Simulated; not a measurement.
# CdHg2Te3: properties of a relaxed candidate, part 2 of 2

The task, for CdHg2Te3: compute bands, density of states and charges and see how the gap depends on the functional.

DFT PBE, scalar-relativistic, plane waves, PAW. The steps go on from the part before.

## (3) The same geometry with PBEsol

The input, input.yaml:

```yaml
crystal:
  lattice:
    - [-2.164500424, 2.164500424, 9.2638158446]
    - [2.164500424, -2.164500424, 9.2638158446]
    - [2.164500424, 2.164500424, -9.2638158446]
  atoms:
    - { symbol: Cd, position: [0.5, 0.5, 0.0] }
    - { symbol: Hg, position: [0.8339833425, 0.8339833425, 0.0] }
    - { symbol: Hg, position: [0.1660166575, 0.1660166575, 0.0] }
    - { symbol: Te, position: [0.6642043426, 0.6642043426, 0.0] }
    - { symbol: Te, position: [0.0, 0.0, 0.0] }
    - { symbol: Te, position: [0.3357956574, 0.3357956574, 0.0] }
basis:
  ecutwfc: 420
kpoints:
  mp_grid: { grid: [12, 12, 12] }
  band_path:
    path:
      - [[0.0, 0.0, 0.0], [0.0, 0.0, 0.5], [0.25, 0.25, 0.25], [0.0, 0.5, 0.0], [0.0, 0.0, 0.0], [0.5, 0.5, -0.5], [0.2636482, 0.7363518, -0.2636482]]
      - [[-0.2636482, 0.2636482, 0.2636482], [0.0, 0.0, 0.0]]
      - [[0.0, 0.0, 0.5], [-0.02729641, 0.02729641, 0.5]]
      - [[0.5, 0.5, -0.02729641], [0.5, 0.5, -0.5]]
    npoints: 14
hamiltonian:
  xc: pbesol
scf:
  occupations: { method: gaussian, width: 0.1 }
  n_extra_bands: 15
output:
  forces: true
  stress: true
  eigenvalues: true
  populations: true
  dos: { projected: true, de: 0.02, nscf_kmesh: { grid: [15, 15, 15] } }
  bader: true
```

Command:

```sh
$ dft run input.yaml --threads 1 --pin off --max-ram 2560MiB --backend cpu --events-out ev --progress --plain --runs-dir out
```

Output:

```text
Warning: RAYON_NUM_THREADS=1 ignored (pool sized by the plan → 1); use --threads N
basis.fft_grid_basis auto: the FFT boxes are laid along the combinations [[1, 0, 1], [0, 1, 1], [0, 0, 1]] of the cell's own vectors, 4.329, 4.329 and 9.756 Å long. The dense box has 30×30×72 points. Along the cell's own vectors, as sized, it would have 72×72×72, 5.76 times as many. Of the 16 symmetry operations that the crystal satisfies within crystal.symmetry.tolerance (time reversal apart; of a slab, those that keep its plane) the dense box along the cell's own vectors carries 16, and the one as laid loses 12 of those. basis.fft_grid_basis: typed keeps the cell's own vectors: state it where this run's energies or levels are differenced outside the engine with another run's, or held beside a run that keeps those vectors.
scf.n_extra_bands = 15 over 54 filled bands (N_el = 108.0): the run solves 69 bands
Engine: dft, x86_64-unknown-linux-gnu
Pseudopotentials: kind: paw
Pseudopotential: Cd, paw, valence charge 20, recommended cutoff 420 eV (normal), Cd.paw
Pseudopotential: Hg, paw, valence charge 20, recommended cutoff 420 eV (normal), Hg.paw
Pseudopotential: Te, paw, valence charge 16, recommended cutoff 420 eV (normal), Te.paw
Functional definition: PBEsol
  exchange = pbesol_x
  correlation = pbesol_c
Crystal: 6 atoms, lattice volume = 173.606 Å³
Basis set: ecut = 420 eV, 3375 PW (Γ), FFT grids on a1+a3, a2+a3, a3, exchange–correlation on 60×60×144 points (8 copies of the dense FFT grid, shifted against one another)
Bands: 69, of which v1, the nominal top of the filled ones, is band 54 counted from 1 (53 counted from 0)
Symmetry: 16 space group operations
Space group: I4/mmm (ITA 139), of the structure as read, at distance tolerance 5.6e-5 Å
k-points: 163 of 1728
Non-local potential: Cd, projectors of the file, l = 0: 3, l = 1: 2, l = 2: 2, l = 3: 1
Non-local potential: Hg, projectors of the file, l = 0: 3, l = 1: 2, l = 2: 2, l = 3: 1
Non-local potential: Te, projectors of the file, l = 0: 2, l = 1: 2, l = 2: 2, l = 3: 2
PAW form: soft (Blöchl's): semilocal exchange-correlation on the pseudo side does not see the compensation charge
PAW frozen core: Cd, regenerated for the run's functional, and the local potential with it (the file was generated under x = pbe(κ = 0.804, μ = 0.2195149727645171), c = pbe(β = 0.06672455060314922))
PAW frozen core: Hg, regenerated for the run's functional, and the local potential with it (the file was generated under x = pbe(κ = 0.804, μ = 0.2195149727645171), c = pbe(β = 0.06672455060314922))
PAW frozen core: Te, regenerated for the run's functional, and the local potential with it (the file was generated under x = pbe(κ = 0.804, μ = 0.2195149727645171), c = pbe(β = 0.06672455060314922))
PAW one-centre angular grid: Cd, 590 points (default); XC on 64 Gauss nodes
PAW one-centre angular grid: Hg, 590 points (default); XC on 64 Gauss nodes
PAW one-centre angular grid: Te, 590 points (default); XC on 64 Gauss nodes
Initial density: superposition of atomic densities (neutral atoms: chi_scale 0, normalization atom), corrected by the library's trained network
Initial wavefunctions: pseudopotential atomic-orbital guess
Functional: x = pbesol(κ = 0.804, μ = 0.12345679012345678), c = pbesol(β = 0.046)
SCF iter   1: F=—  HF=-56225.277910 eV  |F-HF|=—  |Δ(HF+E_count)|=         —  Δρ=3.42e-3  dr2=2.45e-2  ethr=1.77e-3  ⟨swp⟩=6.7  Hψ=43839  notcnv=0  defer=460
preconditioner: auto → LDOS  [metal: Δε(μ)=0.007 eV  Ē_g=11.356 eV  σ=0.100 eV  W_gap=0.04  n_scr=50 (ndim 8)  ℏωp=20.7 eV  f_vac=0.031  D(μ)=3.48/eV (n_scr^D=20)  β→1.0]
SCF iter   2: F=—  HF=-56225.273129 eV  |F-HF|=—  |Δ(HF+E_count)|=   4.78e-3  Δρ=2.83e-3  dr2=9.58e-3  ethr=2.27e-5  ⟨swp⟩=2.0  Hψ=21808  notcnv=0  defer=693
SCF iter   3: F=—  HF=-56225.269493 eV  |F-HF|=—  |Δ(HF+E_count)|=   3.64e-3  Δρ=6.07e-4  dr2=7.10e-4  ethr=8.87e-6  ⟨swp⟩=2.0  Hψ=18419  notcnv=0  defer=693
SCF iter   4: F=—  HF=-56225.269327 eV  |F-HF|=—  |Δ(HF+E_count)|=   1.66e-4  Δρ=1.81e-4  dr2=6.24e-5  ethr=6.57e-7  ⟨swp⟩=2.0  Hψ=18397  notcnv=0  defer=693
SCF iter   5: F=—  HF=-56225.269327 eV  |F-HF|=—  |Δ(HF+E_count)|=   2.24e-7  Δρ=3.47e-5  dr2=2.25e-6  ethr=5.78e-8  ⟨swp⟩=2.0  Hψ=18435  notcnv=0  defer=693
SCF iter   6: F=—  HF=-56225.269328 eV  |F-HF|=—  |Δ(HF+E_count)|=   3.94e-7  Δρ=8.58e-6  dr2=2.42e-7  ethr=2.08e-9  ⟨swp⟩=2.0  Hψ=14183  notcnv=0  defer=693
SCF iter   7: F=-56225.269328 eV  HF=-56225.269328 eV  |F-HF|=1.71e-8  |Δ(HF+E_count)|=   2.01e-9  Δρ=2.65e-6  dr2=2.22e-8  ethr=9.26e-11  ⟨swp⟩=12.4  Hψ=58727  notcnv=0
SCF 1 converged in 7 iterations: F = -56225.269328 eV  dr2 = 2.22e-8
NSCF: frozen V_eff on 130 k-points
NSCF: frozen V_eff on 288 k-points
SCF converged after 7 iterations
Free energy (F): -56225.269328 eV
Harris-Foulkes:  -56225.269328 eV  (|F-HF|=1.71e-8)
Internal energy: -56225.251989 eV  (E = F + TS)
E sigma→0 (E₀):  -56225.260658 eV
Entropy (-TS):   -0.017339 eV (-2.890 meV/atom)
Fermi energy:    10.268117 eV
--- Per-component energies (eV) ---
  E_band       = -2102.252237
  E_kinetic    = 2250.657527
  E_local      = -12729.439645  (includes V_loc(G=0)·N_el)
  E_nonlocal   = -734.010149
  E_hartree    = 6366.192809
  E_xc         = -981.031004
  E_vxc        = -1053.748325  (∫ρ·V_xc dr)
  E_paw        = -37369.460219  (= ΣΔE_a)
  E_vpaw       = -2568.105810  (= ΣTr[D̂ρ^β])
  E_aug_tail   = 0.001334  (compensation charges beyond the density's cutoff)
  E_ewald      = -13030.286348
  E_core_change = 2.123708  (= ΣΔE_core)
  E_smearing   = -0.017339  (= −TS)
  E_closure    = -0.000000  (closes the sum)
  Σ components = -56225.269328   (vs F -56225.269328, Δ=0.00e0)
--- Forces (eV/Å), atoms counted from 1 ---
  atom   1  Cd     0.00000000     0.00000000     0.00000000
  atom   2  Hg     0.00000000     0.00000000     0.01849595
  atom   3  Hg    -0.00000000    -0.00000000    -0.01849595
  atom   4  Te     0.00000000    -0.00000000     0.00820535
  atom   5  Te     0.00000000    -0.00000000     0.00000000
  atom   6  Te    -0.00000000     0.00000000    -0.00820535
  max |Σ_I F_I| component: 5.20e-18 eV/Å
--- Stress (GPa, compression-positive) ---
       -3.234472      -0.000000       0.000000
       -0.000000      -3.234472      -0.000000
        0.000000       0.000000      -3.198148
  P = ⅓ Tr σ = -3.2224 GPa (-32.224 kbar)
--- Band table (eV; the first three rows and the last of 163) ---
  k-point 0: bands = ["-104.3442", "-104.3442", "-91.8959", "-52.9879", "-52.9879", "-52.9873", "-52.7393", "-52.7393", "-52.7392", "-52.7392", "-52.7281", "-52.7280", "-26.2244", "-26.2241", "-26.2237", "-26.2235", "-26.1916", "-26.1916", "-26.1909", "-26.1909", "-26.1839", "-26.1838", "-26.0212", "-26.0023", "-26.0023", "-25.9621", "-25.9580", "-1.5188", "-0.8292", "-0.6767", "2.0533", "2.0710", "2.1370", "2.1370", "2.1638", "3.6552", "3.6669", "3.7162", "3.7218", "3.7608", "3.7630", "3.8340", "3.8340", "3.9219", "3.9219", "6.7399", "6.7842", "8.5186", "8.5186", "8.5283", "8.5283", "9.2977", "9.3024", "9.6612", "9.6612", "9.7901", "10.3348", "14.9835", "15.4919", "17.3659", "17.6516", "17.7520", "17.7520", "17.7532", "17.8176", "17.9521", "17.9521", "18.2370", "18.2370"]
  k-point 1: bands = ["-104.3442", "-104.3442", "-91.8959", "-52.9879", "-52.9879", "-52.9874", "-52.7393", "-52.7393", "-52.7392", "-52.7392", "-52.7281", "-52.7280", "-26.2244", "-26.2241", "-26.2236", "-26.2234", "-26.1916", "-26.1915", "-26.1909", "-26.1909", "-26.1838", "-26.1837", "-26.0212", "-26.0023", "-26.0023", "-25.9621", "-25.9579", "-1.4426", "-0.7732", "-0.6288", "2.0475", "2.0603", "2.1300", "2.1343", "2.1589", "3.6535", "3.6642", "3.6649", "3.7028", "3.7241", "3.7401", "3.8289", "3.8583", "3.9189", "3.9202", "6.3543", "6.4519", "8.3698", "8.3789", "8.4079", "8.7034", "8.7205", "9.5539", "9.5951", "10.0861", "10.4472", "11.2472", "15.2446", "15.6693", "16.4697", "16.7255", "16.7306", "17.0212", "17.2425", "17.3629", "17.8760", "17.9886", "18.4242", "18.4474"]
  k-point 2: bands = ["-104.3442", "-104.3442", "-91.8959", "-52.9880", "-52.9879", "-52.9874", "-52.7393", "-52.7393", "-52.7393", "-52.7393", "-52.7281", "-52.7280", "-26.2244", "-26.2241", "-26.2231", "-26.2230", "-26.1916", "-26.1914", "-26.1911", "-26.1909", "-26.1836", "-26.1836", "-26.0210", "-26.0024", "-26.0024", "-25.9621", "-25.9575", "-1.2358", "-0.6353", "-0.5148", "1.9876", "2.0816", "2.1132", "2.1269", "2.1697", "3.5209", "3.5439", "3.6578", "3.6960", "3.6999", "3.7500", "3.8164", "3.9048", "3.9158", "3.9167", "5.8225", "6.0451", "7.6563", "7.9719", "8.0134", "8.9683", "8.9715", "9.2634", "9.3650", "11.4931", "11.7448", "12.4175", "14.9405", "15.0799", "15.1002", "15.9336", "16.1658", "16.2366", "17.0407", "17.1333", "17.2301", "17.3067", "18.9049", "18.9937"]
  k-point 162: bands = ["-104.3442", "-104.3442", "-91.8959", "-52.9879", "-52.9879", "-52.9874", "-52.7393", "-52.7393", "-52.7392", "-52.7392", "-52.7281", "-52.7280", "-26.2244", "-26.2241", "-26.2237", "-26.2235", "-26.1916", "-26.1916", "-26.1909", "-26.1909", "-26.1840", "-26.1837", "-26.0212", "-26.0023", "-26.0023", "-25.9621", "-25.9580", "-1.2851", "-1.2143", "-0.5734", "2.0532", "2.0710", "2.1368", "2.1368", "2.1717", "3.5689", "3.6557", "3.7156", "3.7213", "3.7634", "3.8196", "3.8196", "3.9397", "3.9397", "4.2821", "6.1791", "7.4705", "7.6621", "8.1549", "8.1549", "8.2049", "9.1900", "9.1900", "9.3633", "9.3633", "12.0434", "12.3754", "14.8214", "14.8457", "15.0382", "16.2205", "16.3698", "17.2776", "17.2776", "17.3702", "17.3702", "19.2761", "19.2761", "19.6930"]
--- Löwdin populations: 6 sites ---
  site symbol       q [e]
     0     Cd     18.9360
     1     Hg     19.1703
     2     Hg     19.1703
     3     Te     16.6488
     4     Te     16.7736
     5     Te     16.6488
  spilling = 0.006039 (of n_electrons = 108.000000)
--- Bader charges: 6 sites ---
  site symbol  charge [e]  shift [e]
     0     Cd      0.5002     0.0000
     1     Hg      0.0808     0.0000
     2     Hg      0.0808     0.0000
     3     Te     -0.1481     0.0000
     4     Te     -0.3657     0.0000
     5     Te     -0.1481     0.0000
  estimated error of the sums over rays = 3.3e-4 e
```

It took 3.4 min on 1 thread of Intel Xeon 6975P-C (Granite Rapids), shared host; peak memory 2.2 GiB.

Per atom:

| atom | Löwdin electrons | Bader charge (e) | Bader volume (Å³) |
| --- | --- | --- | --- |
| Cd1 | 18.94 | +0.50 | 21.8 |
| Hg2 | 19.17 | +0.08 | 26.1 |
| Hg3 | 19.17 | +0.08 | 26.1 |
| Te4 | 16.65 | -0.15 | 32.7 |
| Te5 | 16.77 | -0.37 | 34.3 |
| Te6 | 16.65 | -0.15 | 32.7 |

The Löwdin counts miss 0.65 of the 108 electrons, which the atomic orbitals do not span, so they are no charges.

bands.tsv at the labelled points (eV, zero at the Fermi level; the bands nearest the Fermi level):

```
point  band 52  band 53  band 54  band 55  band 56  band 57  band 58  band 59
    Γ    -0.97    -0.97    -0.61    -0.61    -0.48     0.07     4.71     5.22
    X    -2.62    -2.19    -2.18    -2.10     0.60     1.04     4.61     5.48
    P    -2.87    -2.32    -2.32    -1.05    -0.53     1.89     4.63     4.87
    N     0.14     0.18     0.28     2.29     2.57     2.62     3.62     3.84
    Γ    -0.97    -0.97    -0.61    -0.61    -0.48     0.07     4.71     5.22
    M    -1.08    -1.08    -0.91    -0.91     1.77     2.11     4.55     4.58
    S    -0.20     0.18     0.31     2.06     2.82     2.95     3.05     3.45
   S0    -0.20     0.18     0.31     2.06     2.82     2.95     3.05     3.45
    Γ    -0.97    -0.97    -0.61    -0.61    -0.48     0.07     4.71     5.22
    X    -2.62    -2.19    -2.18    -2.10     0.60     1.04     4.61     5.48
    R    -2.61    -2.52    -2.11    -1.79     0.62     1.06     4.64     5.48
    G    -2.61    -2.52    -2.11    -1.79     0.62     1.06     4.64     5.48
    M    -1.08    -1.08    -0.91    -0.91     1.77     2.11     4.55     4.58
```

States per cell in windows of 1 eV, from dos.tsv and pdos.tsv (zero at the Fermi level):

```csv
from,to,total,Hg 6s,Hg 5d,Te 5p
-8,-7,0.44,0.00,0.01,0.01
-7,-6,19.81,0.13,18.56,0.86
-6,-5,0.87,0.27,0.27,0.28
-5,-4,3.61,1.11,0.33,1.62
-4,-3,2.15,0.26,0.08,1.35
-3,-2,3.02,0.13,0.08,2.51
-2,-1,4.32,0.12,0.13,3.74
-1,0,4.22,0.18,0.14,3.58
0,1,1.66,0.32,0.05,1.04
1,2,2.33,0.61,0.03,1.06
2,3,1.93,0.31,0.01,0.67
3,4,1.43,0.04,0.00,0.12
4,5,3.95,0.05,0.00,0.16
5,6,5.15,0.07,0.01,0.24
```

Below -8 eV lie 70 or so more states.

## (4) The levels side by side

| level | gap (eV) | pressure (GPa) | CPU time | against the first |
| --- | --- | --- | --- | --- |
| PBE | 0.00 | 0.0 | 3.1 min | × 1 |
| PBEsol | 0.00 | -3.2 | 3.4 min | × 1.1 |

All at the geometry relaxed with the first.

## (5) What came out

The summary covers parts 1 to 2.

```
                          quantity                                    value
                               gap                             none (metal)
         states at the Fermi level                     3.45 per eV per cell
                     Bader charges  Cd +0.53, Hg +0.11, Te -0.40 to -0.18 e
                      gap (PBEsol)                             none (metal)
states at the Fermi level (PBEsol)                     3.51 per eV per cell
            Bader charges (PBEsol)  Cd +0.50, Hg +0.08, Te -0.37 to -0.15 e
```

What this shows: There is no gap at this level. Of the projected weight within 0.25 eV of the Fermi level, the largest part is Te 5p (85 %). Charge transfer between the atoms is moderate (Bader charges up to 0.5 e). All levels find a metal. At this fixed cell PBEsol gives -3.2 GPa, so it would relax to a smaller volume. These runs have no spin-orbit coupling; with Hg, Te it would split and shift bands.
